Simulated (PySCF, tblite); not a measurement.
# C₅H₁₀P₂Se: geometry, infrared bands and NMR shifts

Wanted: the infrared bands and NMR shifts of C₅H₁₀P₂Se (`C=C[P@@H](=[Se])/C=C/PC`), by calculation.

Programs: tblite 0.8.0 and PySCF 2.14.0, with density-fitted response routines of our own. Each step states its level of theory. These are calculated values for one molecule in the gas phase, unless marked as measured. Atoms are numbered from 0 throughout.

## (1) Starting geometry

18 atoms, charge 0, multiplicity 1; geometry from: force field or distance geometry start.

Bonds of the start (Å): C0–C1 1.33, C1–P2 1.79, P2–Se3 2.15, P2–C4 1.76, C4–C5 1.32, C5–P6 1.85, P6–C7 1.85, C0–H8 1.10, C0–H9 1.07, C1–H10 1.07, P2–H11 1.39, C4–H12 1.08, C5–H13 1.09, P6–H14 1.46, C7–H15 1.12, C7–H16 1.12, C7–H17 1.12.

## (2) Optimising the geometry with GFN2-xTB

What the job is given:

```
{"job": {"kind": "relax", "xc": "GFN2-xTB", "basis": "xTB"}, "charge": 0, "multiplicity": 1}
C     -3.875600     0.432500    -0.535500
C     -2.635000     0.705300    -0.144100
P     -1.491200    -0.674900    -0.089700
Se    -1.562400    -1.576600    -2.044100
C      0.174400    -0.124600    -0.013300
C      0.865400    -0.259000     1.104600
P      2.626600     0.317700     1.183900
C      3.436200     0.334600    -0.474500
H     -4.056300    -0.622400    -0.791500
H     -4.655100     1.169700    -0.597000
H     -2.303400     1.682800     0.150400
H     -1.853000    -1.606800     0.875400
H      0.685700     0.332300    -0.851400
H      0.431100    -0.704800     1.995000
H      3.380200    -0.462200     2.159600
H      4.265000    -0.415800    -0.557800
H      3.825700     1.370100    -0.678500
H      2.732900     0.108400    -1.310000
```

Launch:

```sh
> OMP_NUM_THREADS=1 python probes_run.py task.json out
```

The driver reads the jobs from task.json and runs them one after another.

The log of the run:

```text
step      E/eV     max force
  0    -650.81679    2.949
  1    -651.15424    1.600
  2    -651.42315    1.618
  3    -651.55189    1.140
  4    -651.70281    1.001
  5    -651.73745    0.574
  6    -651.79163    0.597
  7    -651.84955    0.575
  8    -651.88353    0.405
  9    -651.90293    0.293
 10    -651.91788    0.287
 11    -651.92902    0.270
 12    -651.93779    0.220
 13    -651.94581    0.227
 14    -651.95297    0.207
 15    -651.95974    0.167
 16    -651.96614    0.157
 17    -651.97268    0.195
 18    -651.97977    0.197
 19    -651.98695    0.203
 20    -651.99353    0.194
 21    -651.99933    0.163
 22    -652.00435    0.167
 23    -652.00859    0.173
 24    -652.01225    0.171
 25    -652.01533    0.124
 26    -652.01747    0.096
 27    -652.01868    0.071
 28    -652.01953    0.068
 29    -652.02058    0.079
 30    -652.02203    0.113
 31    -652.02379    0.117
 32    -652.02536    0.095
 33    -652.02643    0.065
 34    -652.02728    0.076
 35    -652.02840    0.109
 36    -652.03006    0.131
 37    -652.03207    0.129
 38    -652.03402    0.122
 39    -652.03600    0.135
 40    -652.03845    0.153
 41    -652.04168    0.156
 42    -652.04549    0.167
 43    -652.04927    0.160
 44    -652.05299    0.160
 45    -652.05766    0.192
 46    -652.06412    0.232
 47    -652.06929    0.248
 48    -652.06484    0.468
 49    -652.07631    0.092
 50    -652.07791    0.090
 51    -652.08144    0.144
 52    -652.08389    0.132
 53    -652.09113    0.132
 54    -652.09423    0.132
 55    -652.09614    0.150
 56    -652.09854    0.144
 57    -652.10185    0.142
 58    -652.10752    0.116
 59    -652.10923    0.127
 60    -652.11198    0.112
 61    -652.11482    0.111
 62    -652.11795    0.127
 63    -652.12010    0.109
 64    -652.12152    0.094
 65    -652.12289    0.092
 66    -652.12466    0.102
 67    -652.12656    0.098
 68    -652.12815    0.097
 69    -652.12935    0.067
 70    -652.13040    0.066
 71    -652.13167    0.099
 72    -652.13328    0.120
 73    -652.13514    0.116
 74    -652.13690    0.118
 75    -652.13882    0.117
 76    -652.14080    0.112
 77    -652.14344    0.129
 78    -652.14639    0.142
 79    -652.14897    0.125
 80    -652.15035    0.071
 81    -652.15115    0.091
 82    -652.15187    0.093
 83    -652.15278    0.073
 84    -652.15403    0.064
 85    -652.15476    0.068
 86    -652.15556    0.063
 87    -652.15627    0.069
 88    -652.15699    0.061
 89    -652.15754    0.050
 90    -652.15792    0.034
 91    -652.15821    0.043
 92    -652.15851    0.044
 93    -652.15885    0.038
 94    -652.15924    0.042
 95    -652.15972    0.042
 96    -652.16039    0.062
 97    -652.16122    0.063
 98    -652.16196    0.065
 99    -652.16255    0.058
100    -652.16307    0.051
101    -652.16359    0.067
102    -652.16414    0.061
103    -652.16456    0.055
104    -652.16491    0.049
105    -652.16531    0.048
106    -652.16593    0.056
107    -652.16682    0.072
108    -652.16758    0.055
109    -652.16811    0.071
110    -652.16841    0.043
111    -652.16873    0.058
112    -652.16915    0.067
113    -652.16960    0.064
114    -652.16998    0.041
115    -652.17037    0.042
116    -652.17078    0.041
117    -652.17113    0.039
118    -652.17136    0.028
119    -652.17151    0.055
120    -652.17163    0.021
121    -652.17171    0.015
122    -652.17174    0.013
123    -652.17178    0.013
124    -652.17184    0.018
125    -652.17190    0.020
126    -652.17196    0.017
127    -652.17199    0.012
128    -652.17201    0.010
129    -652.17203    0.009
```

Along the way: (not every step is listed)

```csv
step,energy from step 0 (eV),largest force (eV/Å)
0,0.0000,2.9493
1,-0.3374,1.6003
2,-0.6064,1.6185
3,-0.7351,1.1405
4,-0.8860,1.0014
5,-0.9207,0.5742
6,-0.9748,0.5967
7,-1.0328,0.5751
8,-1.0667,0.4052
19,-1.1702,0.2034
30,-1.2052,0.1128
41,-1.2249,0.1565
52,-1.2671,0.1321
63,-1.3033,0.1089
74,-1.3201,0.1183
85,-1.3380,0.0683
96,-1.3436,0.0621
107,-1.3500,0.0717
118,-1.3546,0.0281
124,-1.3551,0.0181
125,-1.3551,0.0203
126,-1.3552,0.0169
127,-1.3552,0.0122
128,-1.3552,0.0099
129,-1.3552,0.0093
```

Close pairs (by a distance rule), those that changed most:

```csv
bond,before (Å),after (Å),change (Å)
P2–Se3,2.154,2.080,-0.073
P6–H14,1.459,1.399,-0.059
P2–C4,1.756,1.802,+0.046
C5–P6,1.855,1.814,-0.041
C7–H16,1.125,1.089,-0.036
C7–H15,1.121,1.088,-0.033
C7–H17,1.115,1.089,-0.027
C1–P2,1.793,1.815,+0.021
```

The final coordinates are the input of the step that follows.

## (3) Vibrational analysis with GFN2-xTB

What the job is given:

```
{"job": {"kind": "ir", "xc": "GFN2-xTB", "basis": "xTB"}, "charge": 0, "multiplicity": 1}
C     -3.556269     0.709281    -0.875296
C     -2.663518     0.522979     0.081781
P     -1.470018    -0.840648    -0.013907
Se    -1.680342    -2.153780    -1.613433
C      0.161264    -0.081642     0.085139
C      0.995905    -0.278863     1.103703
P      2.663704     0.417251     1.256293
C      3.216226     0.387473    -0.506994
H     -3.596268     0.036275    -1.719856
H     -4.271846     1.515023    -0.856944
H     -2.575971     1.168160     0.946590
H     -1.585667    -1.406196     1.261234
H      0.455263     0.444377    -0.815330
H      0.651650    -0.811029     1.984258
H      3.236361    -0.805479     1.623876
H      4.301486     0.467127    -0.524114
H      2.804974     1.247005    -1.034207
H      2.904306    -0.530996    -1.001114
```

The log of the run:

```text
mode    cm-1     km/mol
  1      24.6      4.13
  2      39.4      4.19
  3      60.2      0.81
  4     117.0      1.06
  5     128.6      2.09
  6     140.8      0.10
  7     185.9      0.56
  8     200.8      0.34
  9     229.1      0.86
 10     247.9      4.35
 11     345.3      3.46
 12     377.0      4.14
 13     494.4     17.09
 14     518.7     12.48
 15     638.6      5.82
 16     696.4     18.35
 17     712.6     42.53
 18     732.1      2.28
 19     758.5     74.46
 20     793.7     49.29
 21     820.4    252.33
 22     841.7     65.84
 23     860.6     26.40
 24     890.5      7.14
 25     903.9     11.54
 26     973.0     33.64
 27     974.5     29.56
 28     978.3     25.34
 29     997.8     25.01
 30    1141.3     16.50
 31    1208.5     11.15
 32    1236.9      3.16
 33    1316.7      2.06
 34    1371.9     14.54
 35    1435.1      3.57
 36    1454.4      9.69
 37    1589.8     36.37
 38    1651.0      2.89
 39    2196.8    201.93
 40    2260.4    145.16
 41    3001.9      3.00
 42    3008.0      6.60
 43    3012.2      8.03
 44    3020.6      6.21
 45    3029.2      4.87
 46    3032.4     13.49
 47    3065.8      1.66
 48    3111.4     20.74
```

The strongest bands and the atoms that carry them (share of the mass-weighted mode):

```csv
cm⁻¹,km/mol,atoms
713,42.5,"C7 14 %, C5 12 %, P6 12 %, H14 11 %"
758,74.5,"P6 15 %, C7 13 %, C5 13 %, C4 12 %"
794,49.3,"C4 28 %, C5 25 %, P2 18 %, P6 14 %"
820,252.3,"H11 64 %, P2 10 %"
842,65.8,"H11 58 %, H14 16 %"
1590,36.4,"C5 49 %, C4 47 %"
2197,201.9,H11 97 %
2260,145.2,H14 97 %
```

## (4) Nuclear shieldings: PBE0/pcSseg-1

Settings changed since step 3:

```diff
@@ -1,2 +1,2 @@
-{"job": {"kind": "ir", "xc": "GFN2-xTB", "basis": "xTB"}, "charge": 0, "multiplicity": 1}
+{"job": {"kind": "nmr", "xc": "PBE0", "basis": "pcSseg-1"}, "charge": 0, "multiplicity": 1}
 C     -3.556269     0.709281    -0.875296
```

Level: GIAO PBE0/pcSseg-1 NMR shielding, non-relativistic, gas phase.

The log of the run:

```text
coarse grid: 70776 points
cycle   1  E = -3279.6151396897  dE = -3.521e-02  |g| = 7.523e-01  |ddm| = 4.128e+00
cycle   2  E = -3279.5930061346  dE =  2.213e-02  |g| = 5.773e-01  |ddm| = 1.510e+00
cycle   3  E = -3279.6619678163  dE = -6.896e-02  |g| = 2.721e-01  |ddm| = 1.197e+00
cycle   4  E = -3279.6812460192  dE = -1.928e-02  |g| = 7.183e-02  |ddm| = 4.184e-01
cycle   5  E = -3279.6823296574  dE = -1.084e-03  |g| = 2.540e-02  |ddm| = 9.469e-02
cycle   6  E = -3279.6824902304  dE = -1.606e-04  |g| = 4.801e-03  |ddm| = 2.785e-02
cycle   7  E = -3279.6824947467  dE = -4.516e-06  |g| = 2.223e-03  |ddm| = 6.590e-03
final grid: 146688 points
cycle   8  E = -3279.6824036884  dE =  2.447e-06  |g| = 3.807e-03  |ddm| = 6.818e-03
cycle   9  E = -3279.6823955061  dE =  8.182e-06  |g| = 6.761e-03  |ddm| = 9.994e-03
cycle  10  E = -3279.6824075585  dE = -1.205e-05  |g| = 2.664e-04  |ddm| = 6.216e-03
cycle  11  E = -3279.6824075783  dE = -1.984e-08  |g| = 6.811e-05  |ddm| = 4.540e-04
cycle  12  E = -3279.6824075792  dE = -8.881e-10  |g| = 1.759e-05  |ddm| = 9.038e-05
converged SCF energy = -3279.6824075792

GIAO shielding tensors (ppm)
atom      isotropic    diamagn.    paramagn.     s11        s22        s33       span
  0 C       39.723     251.195    -211.472    -85.039     23.448    180.758    265.797
  1 C       49.690     264.675    -214.985    -62.774     55.656    156.188    218.962
  2 P      302.729     966.124    -663.395    219.652    249.774    438.760    219.108
  3 Se    2296.566    3001.766    -705.200   2126.953   2253.638   2509.105    382.152
  4 C       47.915     266.074    -218.159    -62.417     61.441    144.722    207.140
  5 C       31.771     262.111    -230.340    -86.158     24.188    157.284    243.442
  6 P      417.229     965.720    -548.491    345.131    426.540    480.015    134.884
  7 C      180.060     253.428     -73.367    165.059    185.543    189.579     24.520
  8 H       24.562      30.438      -5.877     20.407     22.069     31.209     10.802
  9 H       24.890      27.009      -2.119     22.360     24.521     27.788      5.428
 10 H       25.069      32.606      -7.537     23.510     23.647     28.051      4.540
 11 H       24.311      29.818      -5.507     20.236     20.815     31.882     11.646
 12 H       25.852      37.346     -11.494     20.846     24.285     32.425     11.579
 13 H       24.454      34.064      -9.610     20.686     23.406     29.271      8.585
 14 H       27.708      29.273      -1.565     23.159     26.386     33.578     10.420
 15 H       30.542      27.260       3.282     25.533     27.359     38.733     13.200
 16 H       30.391      31.876      -1.485     26.333     28.557     36.284      9.951
 17 H       29.958      32.177      -2.219     25.346     28.404     36.124     10.778
```

It took 3.1 min on 1 thread, shared host.

Shifts follow as δ = σ(reference) − σ, with reference shieldings (ppm) from runs at the same level and on the same kind of geometry: 1H TMS 31.72, 13C TMS 186.9, 31P H3PO4 318.4, 77Se Me2Se 1758. The references are single molecules in the gas phase, so shifts against H2O, NH3, PH3, H3PO4 or CFCl3 are not on the usual liquid scales and can be off by tens of ppm. Atoms listed in one row are averaged.

```csv
atoms,environment,σ (ppm),δ (ppm)
C5,alkene CH,31.8,155.2
C0,terminal =CH2 carbon,39.7,147.2
C4,alkene CH,47.9,139.0
C1,alkene CH,49.7,137.2
C7,methyl carbon bonded to P,180.1,6.9
H11,"hydrogen on a phosphorus bonded to 2 C, Se",24.31,7.41
H13,hydrogen on an alkene CH,24.45,7.26
H8,hydrogen on a terminal =CH2 carbon,24.56,7.16
H9,hydrogen on a terminal =CH2 carbon,24.89,6.83
H10,hydrogen on an alkene CH,25.07,6.65
H12,hydrogen on an alkene CH,25.85,5.87
H14,hydrogen on a phosphorus bonded to 2 C,27.71,4.01
"H15, H16, H17",hydrogen on a methyl carbon bonded to P,30.30,1.42
P2,"phosphorus bonded to 2 C, Se, H",302.7,15.6
P6,"phosphorus bonded to 2 C, H",417.2,-98.9
Se3,selenium bonded to P,2297,-538
```

Charges from the same density, by scheme (e):

```csv
atoms,Mulliken,IAO,Hirshfeld,ESP fit
C0,-0.08,-0.25,-0.06,-0.33
C1,-0.44,-0.40,-0.10,0.07
P2,0.55,0.91,0.29,-0.33
Se3,-0.45,-0.55,-0.30,-0.24
C4,-0.32,-0.40,-0.11,-0.09
C5,-0.36,-0.32,-0.08,-0.03
P6,0.31,0.39,0.13,-0.27
C7,-0.54,-0.61,-0.16,-0.08
```

Mayer bond orders: C0–C1 1.96, C1–P2 0.89, P2–Se3 1.57, P2–C4 0.91, C4–C5 1.82, C5–P6 0.98, P6–C7 1.01.

The fields below are evaluated on a grid from the run's orbitals.

Frontier orbitals at PBE0/pcSseg-1, with the share of their density that lies nearest to each atom:

```csv
orbital,energy (eV),lies on
HOMO,-6.10,Se3 79 %
LUMO,-1.29,"C5 21 %; C0, C4 about 15 % each; C1 10 %"
```

ELF in a plane through or near 8 of the atoms.

Ten even steps from '0' (0.00) to '9' (1.00):
```
0000000000000000000000000000
0000000000000000000000000000
0000000000000000000000000000
0000000000000000000000000000
0000000133000000000000000000
0000352388300300000111000000
0003998588208960001355200000
0007999226019981002577510000
0005999214019981024623620000
0000465785016565366763520000
0000001554657258488587510000
0000016745827767378677510000
0000079985733522334456400000
0000199991599702750011000000
0000079970599902970000000000
0000003300399800660000000000
0000000000056100110000000000
0000000000000000000000000000
0000000000000000000000000000
0000000000000000000000000000
```
The map spans 14.0 Å across and 9.4 Å up, centred on the molecule. Atoms in the plane (x, y in Å): C0 (3.6, 0.6), C4 (-0.2, -0.1), C5 (-1.1, -1.0), C7 (-3.1, 1.0), H12 (-0.4, 0.9), H13 (-0.9, -2.1), H14 (-3.4, -1.5), H15 (-4.2, 1.1).

On the surface of density 0.002 e/bohr³ the electrostatic potential runs from -1.31 V near Se3 to 1.23 V near H13.

## (5) Results

| quantity | value |
| --- | --- |
| strongest single infrared mode (GFN2-xTB) | 820 cm⁻¹, 252 km/mol |
| zero-point energy (GFN2-xTB) | 81.2 kcal/mol |
| 13C shifts against TMS (PBE0/pcSseg-1) | 155.2, 147.2, 139.0, 137.2, 6.9 ppm |
| 1H shifts against TMS (PBE0/pcSseg-1, means over atoms taken as alike) | 7.41, 7.26, 7.16, 6.83, 6.65, 5.87, 4.01, 1.42 ppm |
| 31P shifts against H3PO4 (PBE0/pcSseg-1) | 15.6, -98.9 ppm |
| 77Se shifts against Me2Se (PBE0/pcSseg-1) | -538 ppm |
| surface potential, least and greatest | -1.31 V and 1.23 V |

**Reading.** Over 129 steps the energy fell by 1.355 eV; of the close pairs, P2–Se3 changed most, 2.154 to 2.080 Å. All 48 modes are real, so the xTB geometry is a minimum. The strongest single mode, at 820 cm⁻¹, moves mainly H11. Unscaled tight-binding wavenumbers are off by several per cent, some by more. Its intensities can rank the bands wrongly. At PBE0/pcSseg-1: The largest span, 382 ppm, is at Se3, where the paramagnetic term is -705 ppm. By nearest atom (PBE0/pcSseg-1), the HOMO sits on Se3 79 % and the LUMO on C5 21 %; C0, C4 about 15 % each. Spin-orbit coupling is left out, which matters for shieldings and couplings at and beside the heavy atoms.
